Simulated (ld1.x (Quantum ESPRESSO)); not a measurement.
# Pseudopotential generation for Yb: PAW, PBE

Task: generate the file, and judge it by its errors in other configurations, its logarithmic derivatives, its ghosts and its cutoff.

Method: ld1.x (Quantum ESPRESSO) 7.5, PBE, scalar-relativistic.

15 further runs of the same task are left out: 9 that didn't finish, 6 set aside as unsound or not needed.

## (1) The atom and the settings

Typed settings, in words:

- element: ytterbium (Yb, Z = 70)
- type: PAW
- frozen core: [Kr] 4d10
- valence charge: 24
- reference configuration: 4f14 5s2 5p6 5d0 6s2 6p0
- partial waves: 5s (bound): rcut 1.70, rcutus 2.05 bohr; 6s (bound): rcut 1.70, rcutus 2.05 bohr; 5p (bound): rcut 2.00, rcutus 2.55 bohr; 6p (bound, empty): rcut 2.00, rcutus 2.55 bohr; 5d (bound, empty): rcut 2.65, rcutus 3.20 bohr; 5d channel at 0.45 Ry: rcut 2.65, rcutus 3.20 bohr; 4f (bound): rcut 0.65, rcutus 0.85 bohr; 4f channel at 0.2 Ry: rcut 0.65, rcutus 0.85 bohr
- local potential: all-electron potential smoothed inside 1.45 bohr (lloc = -1)
- core correction: a·sin(br)/r model core inside 0.80 bohr
- augmentation charge: BESSEL, radius 0.75 bohr

The nodes and maxima of the atom's own shells, from an earlier all-electron run, set the scale for the radii.

All-electron outer shells of the reference configuration (PBE, scalar-relativistic, ld1.x):

```csv
shell,level (eV),outermost node (bohr),outermost maximum (bohr)
4p,-338.25,0.26,0.48
4d,-177.93,0.24,0.49
5s,-54.92,0.58,1.07
5p,-27.42,0.62,1.24
6s,-3.92,1.47,3.28
4f,-3.01,–,0.49
6p,-1.11,1.81,4.66
5d,-0.67,0.70,2.12
```

## (2) Generating the potential

File Yb.in:

```
 &input
   title='Yb', zed=70., rel=1, dft='PBE', iswitch=3,
   config='[Xe] 4f14 5d0 6s2 6p0',
   nld=4, rlderiv=3.50, eminld=-6.0, emaxld=5.0, deld=0.02
 /
 &inputp
   pseudotype=3, lpaw=.true., tm=.true., lloc=-1, rcloc=1.45,
   nlcc=.true., rcore=0.80,
   which_augfun='BESSEL', rmatch_augfun=0.75,
   file_pseudopw='Yb.UPF', file_wfcaegen='ae.wfc', file_wfcncgen='nc.wfc', file_beta='beta', file_chi='chi', file_wfcusgen='us.wfc'
 /
8
5S  1  0   2.00   0.00  1.70  2.05  0.0
6S  2  0   2.00   0.00  1.70  2.05  0.0
5P  2  1   6.00   0.00  2.00  2.55  0.0
6P  3  1   0.00   0.00  2.00  2.55  0.0
5D  3  2   0.00   0.00  2.65  3.20  0.0
5D  3  2   0.00   0.45  2.65  3.20  0.0
4F  4  3  14.00   0.00  0.65  0.85  0.0
4F  4  3   0.00   0.20  0.65  0.85  0.0
 &test
   configts(1)='4f14 5s2 5p6 5d0 6s2 6p0'
 /
```

Started as:

```
ld1.x < Yb.in > Yb.out
```

What the program wrote to Yb.out (without the banner and most projector matrices):

```text
     Program LD1 v.7.5
     --------------------------- All-electron run ----------------------------

     Yb
     scalar relativistic calculation

     atomic number is 70.00
     dft =PBE   lsd =0 sic =0 latt =0  beta=0.20 tr2=1.0E-14
     Exchange-correlation= PBE
                           (   1   4   3   4   0   0   0)
     mesh =1269 r(mesh) =  99.63413 a.u. xmin = -7.00 dx = 0.01250
     1 Ry =  13.60569312 eV, c = 137.03599908

     n l     nl                  e(Ry)          e(Ha)          e(eV)
     1 0     1S 1( 2.00)     -4501.4844     -2250.7422    -61245.8154
     2 0     2S 1( 2.00)      -762.6556      -381.3278    -10376.4579
     2 1     2P 1( 6.00)      -672.0889      -336.0445     -9144.2359
     3 0     3S 1( 2.00)      -171.9014       -85.9507     -2338.8370
     3 1     3P 1( 6.00)      -144.6057       -72.3028     -1967.4603
     4 0     4S 1( 2.00)       -33.8182       -16.9091      -460.1197
     4 1     4P 1( 6.00)       -24.8609       -12.4305      -338.2503
     3 2     3D 1(10.00)      -111.3992       -55.6996     -1515.6638
     5 0     5S 1( 2.00)        -4.0368        -2.0184       -54.9231
     5 1     5P 1( 6.00)        -2.0154        -1.0077       -27.4211
     4 2     4D 1(10.00)       -13.0777        -6.5388      -177.9311
     4 3     4F 1(14.00)        -0.2214        -0.1107        -3.0118
     5 2     5D 1( 0.00)        -0.0489        -0.0245        -0.6658
     6 0     6S 1( 2.00)        -0.2880        -0.1440        -3.9184
     6 1     6P 1( 0.00)        -0.0813        -0.0406        -1.1057

     final scf error:  2.3E-15 reached in  38 iterations

     Etot =  -28119.618122 Ry,  -14059.809061 Ha, -382586.894903 eV

     Ekin =   30648.268580 Ry,   15324.134290 Ha,  416990.937056 eV
     Encl =  -69224.606105 Ry,  -34612.303052 Ha, -941848.747218 eV
     Eh   =   11042.278697 Ry,    5521.139348 Ha,  150237.855324 eV
     Exc  =    -585.559294 Ry,    -292.779647 Ha,   -7966.940066 eV

     normalization and overlap integrals

     s(1S/1S) =  1.000000  <r> =   0.0197  <r2> =    0.0005  r(max) =   0.0123
     s(2S/2S) =  1.000000  <r> =   0.0833  <r2> =    0.0082  r(max) =   0.0708
     s(2P/2P) =  1.000000  <r> =   0.0741  <r2> =    0.0067  r(max) =   0.0572
     s(3S/3S) =  1.000000  <r> =   0.2167  <r2> =    0.0537  r(max) =   0.1997
     s(3P/3P) =  1.000000  <r> =   0.2162  <r2> =    0.0542  r(max) =   0.1972
     s(4S/4S) =  1.000000  <r> =   0.4879  <r2> =    0.2688  r(max) =   0.4557
     s(4P/4P) =  1.000000  <r> =   0.5182  <r2> =    0.3057  r(max) =   0.4790
     s(3D/3D) =  1.000000  <r> =   0.1961  <r2> =    0.0451  r(max) =   0.1595
     s(5S/5S) =  1.000000  <r> =   1.2082  <r2> =    1.6466  r(max) =   1.0661
     s(5P/5P) =  1.000000  <r> =   1.4508  <r2> =    2.4071  r(max) =   1.2386
     s(4D/4D) =  1.000000  <r> =   0.5600  <r2> =    0.3644  r(max) =   0.4912
     s(4F/4F) =  1.000001  <r> =   0.7913  <r2> =    0.8865  r(max) =   0.4851
     s(5D/5D) =  1.000000  <r> =   3.9147  <r2> =   20.6167  r(max) =   2.1202
     s(6S/6S) =  1.000000  <r> =   3.9257  <r2> =   17.6385  r(max) =   3.2838
     s(6P/6P) =  1.000000  <r> =   5.8547  <r2> =   39.8916  r(max) =   4.6600

     ------------------------ End of All-electron run ------------------------

     --------------------- Generating PAW atomic setup --------------------

      Generating local potential from pseudized AE potential:
      Matching radius rcloc =   1.4500

      Local pseudo, rcloc= 1.457 Estimated cut-off energy=    11.79 Ry

      Computing core charge for nlcc:

       r > 0.81 : true rho core
       r < 0.81 : rho core = a sin(br)/r    a=  32.23  b=   3.34

      Integrated core pseudo-charge :   9.99
      Wfc-us  5S rcutus= 2.068  Estimated cut-off energy=    13.05 Ry
      Wfc-us  6S rcutus= 2.068  Estimated cut-off energy=    26.48 Ry
      Wfc-us  5P rcutus= 2.526  Estimated cut-off energy=    13.53 Ry
      Wfc-us  6P rcutus= 2.526  Estimated cut-off energy=    25.32 Ry
      Wfc-us  5D rcutus= 3.163  Estimated cut-off energy=    11.24 Ry
      Wfc-us  5D rcutus= 3.163  Estimated cut-off energy=    15.07 Ry
      Wfc-us  4F rcutus= 0.841  Estimated cut-off energy=   221.57 Ry
      Wfc-us  4F rcutus= 0.841  Estimated cut-off energy=   223.71 Ry

     Required augmentation: BESSEL   radius:    0.750000
     Suggested rho cutoff for augmentation: 273.92 Ry

     Estimated PAW energy =-1011.418051 Ryd

     The PAW screened D coefficients
     8.47630     5.11708     0.00000     0.00000     0.00000     0.00000
     0.00000     0.00000
     5.11708     2.63237     0.00000     0.00000     0.00000     0.00000
     0.00000     0.00000
     0.00000     0.00000     0.02639     1.02112     0.00000     0.00000
     0.00000     0.00000
     0.00000     0.00000     1.02112     0.63651     0.00000     0.00000
     0.00000     0.00000
     0.00000     0.00000     0.00000     0.00000    -0.01614     0.01751
     0.00000     0.00000
     0.00000     0.00000     0.00000     0.00000     0.01751     0.04693
     0.00000     0.00000
     0.00000     0.00000     0.00000     0.00000     0.00000     0.00000
   -11.20105    -6.79689
     0.00000     0.00000     0.00000     0.00000     0.00000     0.00000
    -6.79689    -4.12498

     The PAW descreened D coefficients (US)
    -1.95085    -4.97301     0.00000     0.00000     0.00000     0.00000
     0.00000     0.00000
    -4.97301    -3.28115     0.00000     0.00000     0.00000     0.00000
     0.00000     0.00000
     0.00000     0.00000    13.81989    -4.46623     0.00000     0.00000
     0.00000     0.00000
     0.00000     0.00000    -4.46623    -4.46344     0.00000     0.00000
     0.00000     0.00000
     0.00000     0.00000     0.00000     0.00000     5.32290     4.94024
     0.00000     0.00000
     0.00000     0.00000     0.00000     0.00000     4.94024     4.60508
     0.00000     0.00000
     0.00000     0.00000     0.00000     0.00000     0.00000     0.00000
    -2.71149    -1.53979
     0.00000     0.00000     0.00000     0.00000     0.00000     0.00000
    -1.53979    -0.86640

     ------------------- End of pseudopotential generation -------------------

     [... the all-electron block is printed once more ...]


     Computing logarithmic derivative in   3.51758
     Computing logarithmic derivative in   3.51758
     Computing the partial wave expansion
     R is outside the sphere for l=    0 j= 0.00
     R is outside the sphere for l=    0 j= 0.00
     R is outside the sphere for l=    1 j= 0.00
     R is outside the sphere for l=    1 j= 0.00
     R is outside the sphere for l=    2 j= 0.00
     R is outside the sphere for l=    2 j= 0.00
     R is outside the sphere for l=    3 j= 0.00
     R is outside the sphere for l=    3 j= 0.00

     ---------------------- Testing the pseudopotential ----------------------

     Yb
     scalar relativistic calculation

     atomic number is 70.00   valence charge is 24.00
     dft = SLA  PW   PBX  PBC   lsd =0 sic =0 latt =0  beta=0.20 tr2=1.0E-14
     mesh =1269 r(mesh) =  99.63413 xmin = -7.00 dx = 0.01250

     n l     nl             e AE (Ry)        e PS (Ry)    De AE-PS (Ry)
     4 3     4F   1(14.00)       -0.22136       -0.22183        0.00047
     1 0     5S   1( 2.00)       -4.03678       -4.03710        0.00032
     2 1     5P   1( 6.00)       -2.01541       -2.01574        0.00033
     3 2     5D   1( 0.00)       -0.04894       -0.04908        0.00014
     2 0     6S   1( 2.00)       -0.28800       -0.28809        0.00010
     3 1     6P   1( 0.00)       -0.08127       -0.08133        0.00007

     eps = 4.0E-15  iter = 19

     Etot =  -28119.618122 Ry,  -14059.809061 Ha, -382586.894903 eV
     Etotps = -1011.418093 Ry,    -505.709047 Ha,  -13761.044198 eV

     Ekin =     892.291452 Ry,     446.145726 Ha,   12140.243671 eV
     Encl =   -1797.774875 Ry,    -898.887438 Ha,  -24459.973258 eV
     Ehrt =     479.623809 Ry,     239.811905 Ha,    6525.614360 eV
     Ecxc =    -585.558479 Ry,    -292.779240 Ha,   -7966.928972 eV
     (Ecc =     -24.271801 Ry,     -12.135901 Ha,    -330.234677 eV)

     ---------------------- End of pseudopotential test ----------------------
```

Wall time 2.7 s (1 thread of Neoverse-V1, shared host). This counts the later configuration tests of the new file too.

Partial waves on a coarse radial grid (AE all-electron, PS pseudo):

| r (bohr) | 6p AE | 6p PS |
| --- | --- | --- |
| 0.160 | -0.0636 | -0.0265 |
| 0.320 | 0.0665 | -0.0992 |
| 0.480 | 0.0777 | -0.2001 |
| 0.640 | -0.0176 | -0.3045 |
| 0.800 | -0.1081 | -0.3874 |
| 0.960 | -0.1583 | -0.4302 |
| 1.120 | -0.1694 | -0.4243 |
| 1.280 | -0.1516 | -0.3725 |
| 1.440 | -0.1155 | -0.2874 |
| 1.600 | -0.0690 | -0.1860 |
| 1.760 | -0.0179 | -0.0850 |
| 1.920 | 0.0343 | 0.0038 |
| 2.080 | 0.0853 | 0.0755 |
| 2.240 | 0.1335 | 0.1319 |
| 2.400 | 0.1785 | 0.1785 |
| 2.560 | 0.2197 | 0.2197 |
| 2.720 | 0.2572 | 0.2572 |
| 2.880 | 0.2908 | 0.2908 |
| 3.040 | 0.3209 | 0.3209 |
| 3.200 | 0.3474 | 0.3474 |
| 3.360 | 0.3704 | 0.3704 |
| 3.520 | 0.3900 | 0.3900 |
| 3.680 | 0.4065 | 0.4065 |
| 3.840 | 0.4200 | 0.4200 |
| 4.000 | 0.4305 | 0.4305 |
| 4.160 | 0.4385 | 0.4385 |

## (3) Testing the new file in other configurations

File Yb.test.in:

```
 &input
   title='Yb', zed=70., rel=1, dft='PBE', iswitch=2,
   config='[Xe] 4f14 5d0 6s2 6p0'
 /
 &test
   file_pseudo='Yb.UPF', nconf=8,
   configts(1)='4f14 5s2 5p6 5d0 6s2 6p0',
   configts(2)='4f14 5s2 5p6 5d0 6s1 6p0',
   configts(3)='4f14 5s2 5p6 5d0 6s0 6p0',
   configts(4)='4f13 5s2 5p6 5d0 6s0 6p0',
   configts(5)='4f14 5s2 5p6 5d0.5 6s1.5 6p0',
   configts(6)='4f14 5s1 5p6 5d0 6s2 6p0',
   configts(7)='4f13 5s2 5p6 5d1 6s1 6p0',
   configts(8)='4f14 5s2 5p6 5d1 6s1 6p0'
 /
```

Started as:

```
ld1.x < Yb.test.in > Yb.test.out
```

Yb.test.out, the pseudopotential blocks:

```text
     ---------------------- Testing the pseudopotential ----------------------

     Yb
     scalar relativistic calculation

     atomic number is 70.00   valence charge is 24.00
     dft =SLA  PW   PBX  PBC   lsd =0 sic =0 latt =0  beta=0.20 tr2=1.0E-14
     mesh =1269 r(mesh) =  99.63413 xmin = -7.00 dx = 0.01250

     n l     nl             e AE (Ry)        e PS (Ry)    De AE-PS (Ry)
     4 3     4F   1(14.00)       -0.22136       -0.22183        0.00047
     1 0     5S   1( 2.00)       -4.03678       -4.03710        0.00032
     2 1     5P   1( 6.00)       -2.01541       -2.01574        0.00033
     3 2     5D   1( 0.00)       -0.04894       -0.04908        0.00014
     2 0     6S   1( 2.00)       -0.28800       -0.28809        0.00010
     3 1     6P   1( 0.00)       -0.08127       -0.08133        0.00007

     eps = 1.1E-15  iter = 18

     Etot =  -28119.618122 Ry,  -14059.809061 Ha, -382586.894904 eV
     Etotps = -1011.418094 Ry,    -505.709047 Ha,  -13761.044207 eV

     Ekin =     892.291450 Ry,     446.145725 Ha,   12140.243647 eV
     Encl =   -1797.774874 Ry,    -898.887437 Ha,  -24459.973244 eV
     Ehrt =     479.623809 Ry,     239.811905 Ha,    6525.614361 eV
     Ecxc =    -585.558479 Ry,    -292.779240 Ha,   -7966.928971 eV
     (Ecc =     -24.271801 Ry,     -12.135901 Ha,    -330.234677 eV)

     ---------------------- End of pseudopotential test ----------------------

     ---------------------- Testing the pseudopotential ----------------------

     Yb
     [...]
     n l     nl             e AE (Ry)        e PS (Ry)    De AE-PS (Ry)
     4 3     4F   1(14.00)       -0.71593       -0.70032       -0.01560  !
     1 0     5S   1( 2.00)       -4.53711       -4.53290       -0.00421
     2 1     5P   1( 6.00)       -2.51482       -2.50657       -0.00825  !
     3 2     5D   1( 0.00)       -0.47471       -0.47147       -0.00323
     2 0     6S   1( 1.00)       -0.68165       -0.68326        0.00161
     3 1     6P   1( 0.00)       -0.40642       -0.40900        0.00258

     eps = 8.3E-15  iter = 26

     Etot =  -28119.138079 Ry,  -14059.569039 Ha, -382580.363581 eV
     Etotps = -1010.937092 Ry,    -505.468546 Ha,  -13754.499837 eV
     dEtot_ae =       0.480043 Ry
     dEtot_ps =       0.481002 Ry,   Delta E=      -0.000959 Ry

     [...]
     ---------------------- End of pseudopotential test ----------------------

     ---------------------- Testing the pseudopotential ----------------------

     Yb
     [...]
     n l     nl             e AE (Ry)        e PS (Ry)    De AE-PS (Ry)
     4 3     4F   1(14.00)       -1.29606       -1.35078        0.05472  !
     1 0     5S   1( 2.00)       -5.12455       -5.14368        0.01912  !
     2 1     5P   1( 6.00)       -3.09810       -3.12715        0.02905  !
     3 2     5D   1( 0.00)       -0.98342       -0.98933        0.00591  !
     2 0     6S   1( 0.00)       -1.12126       -1.12443        0.00316
     3 1     6P   1( 0.00)       -0.76823       -0.75767       -0.01056  !

     eps = 9.5E-15  iter = 29

     Etot =  -28118.238053 Ry,  -14059.119027 Ha, -382568.118113 eV
     Etotps = -1010.047413 Ry,    -505.023707 Ha,  -13742.395147 eV
     dEtot_ae =       1.380069 Ry
     dEtot_ps =       1.370681 Ry,   Delta E=       0.009388 Ry

     [...]
     ---------------------- End of pseudopotential test ----------------------
```

5 tests gave no usable energy difference (4f13 5s2 5p6 5d0 6s0 6p0; 4f14 5s2 5p6 5d0.5 6s1.5 6p0; 4f14 5s1 5p6 5d0 6s2 6p0; 4f13 5s2 5p6 5d1 6s1 6p0; others); the test run stopped with "negative rho".

Energies count from the reference configuration 4f14 5s2 5p6 5d0 6s2 6p0; the error is all-electron less pseudo.

```csv
valence configuration,charge,ΔE all-electron (eV),error AE − PS (meV)
4f14 5s2 5p6 5d0 6s1 6p0,+1,6.531,-13
4f14 5s2 5p6 5d0 6s0 6p0,+2,18.777,+128
```

## (4) Does it scatter like the atom?

Taken from the files of the generation run. The phase is arctan(r·u′/u) with u = r·R, unwrapped, with energies in Ry. A pole is an energy at which the radial function vanishes at the test radius. The pseudo phase is shifted by a multiple of π to meet the all-electron one at the reference energy. Levels narrower than the energy grid can be missing from the poles. Left out: p, where the overlap operator is not positive , so their phases aren't trusted. The last column is the largest difference on the grid between −1 and +1 Ry.

```tsv
channel	radius (bohr)	reference (Ry)	poles AE	poles PS	window around the reference with phases within 0.05 rad (Ry)	largest difference near zero (rad)
s	3.52	-0.29	-4.03, 0.85	-4.03, 0.85	-4.0 to 2.8	0.001
d	3.52	-0.05	0.37, 3.67	-0.23, 0.37, 3.94	-0.2 to 1.6	3.141
f	3.52	-0.22	-0.21, 2.53	-0.21, 2.52	the whole range	0.001
```

Phases (rad) along the scan:

| E (Ry) | d AE | d PS | s AE | s PS |
| --- | --- | --- | --- | --- |
| -6.00 | 1.454 | 4.596 | 1.448 | 1.448 |
| -5.48 | 1.449 | 4.591 | 1.442 | 1.442 |
| -4.96 | 1.443 | 4.584 | 1.434 | 1.434 |
| -4.44 | 1.435 | 4.577 | 1.424 | 1.424 |
| -3.92 | 1.427 | 4.568 | -1.720 | -1.720 |
| -3.40 | 1.416 | 4.557 | -1.739 | -1.739 |
| -2.88 | 1.402 | 4.544 | -1.758 | -1.758 |
| -2.36 | 1.384 | 4.526 | -1.785 | -1.785 |
| -1.84 | 1.358 | 4.500 | -1.826 | -1.826 |
| -1.32 | 1.316 | 4.458 | -1.904 | -1.904 |
| -0.80 | 1.230 | 4.371 | -2.117 | -2.117 |
| -0.28 | 0.837 | 3.975 | -3.411 | -3.412 |
| 0.24 | -1.455 | -1.456 | -4.494 | -4.494 |
| 0.76 | -1.761 | -1.761 | -4.692 | -4.692 |
| 1.28 | -2.070 | -2.063 | -4.790 | -4.790 |
| 1.80 | -3.539 | -3.457 | -4.882 | -4.884 |
| 2.32 | -4.417 | -4.387 | -5.040 | -5.045 |
| 2.84 | -4.597 | -4.576 | -5.644 | -5.705 |
| 3.36 | -4.678 | -4.657 | -7.269 | -7.319 |
| 3.88 | -4.734 | -4.707 | -7.626 | -7.645 |
| 4.40 | -4.785 | -4.747 | -7.737 | -7.751 |
| 4.92 | -4.849 | -4.784 | -7.794 | -7.810 |

## (5) Plane-wave convergence, by spherical Bessel functions

This step uses the generator's waves and projectors in a separate script. Basis: spherical Bessel functions vanishing at 20 bohr, q² up to the cutoff; potential fixed at the reference.

No cutoffs are read. The overlap operator is not positive in p (lowest eigenvalue -0.458), so the test is not defined there. Ghost test: ghost state, bound below the all-electron valence or empty levels of the same l: d at -3.2 eV (p not tested).

## (6) What came out

```
                                                quantity                                                      value
                                                 cutoffs                                             not determined
                                            bound ghosts                                              d at -3.19 eV
                            largest test error (AE − PS)  +128 meV, for 4f14 5s2 5p6 5d0 6s0 6p0 (5 tests unsolved)
largest phase difference near zero energy, channels read                                                  3.141 rad
         lowest eigenvalue of the overlap (Bessel basis)                                                 -0.458 (p)
```

It has a bound ghost (d), a state that the atom doesn't have, and that rules the file out. The overlap operator is not positive definite in p, so a plane-wave run would break down once the basis is large enough. By total energies transferability is poor: the largest error is 128 meV on 18.8 eV, for 4f14 5s2 5p6 5d0 6s0 6p0. The test run broke off, so later configurations gave nothing; the verdict rests on few tests. No cutoffs are read. Near zero energy the largest phase difference among the channels read is 3.14 rad, in the d channel. A step near π is an extra or missing state, not a misfit of shape. The pseudo curves have a pole with no partner nearby in the atom's: d at -0.23 Ry.
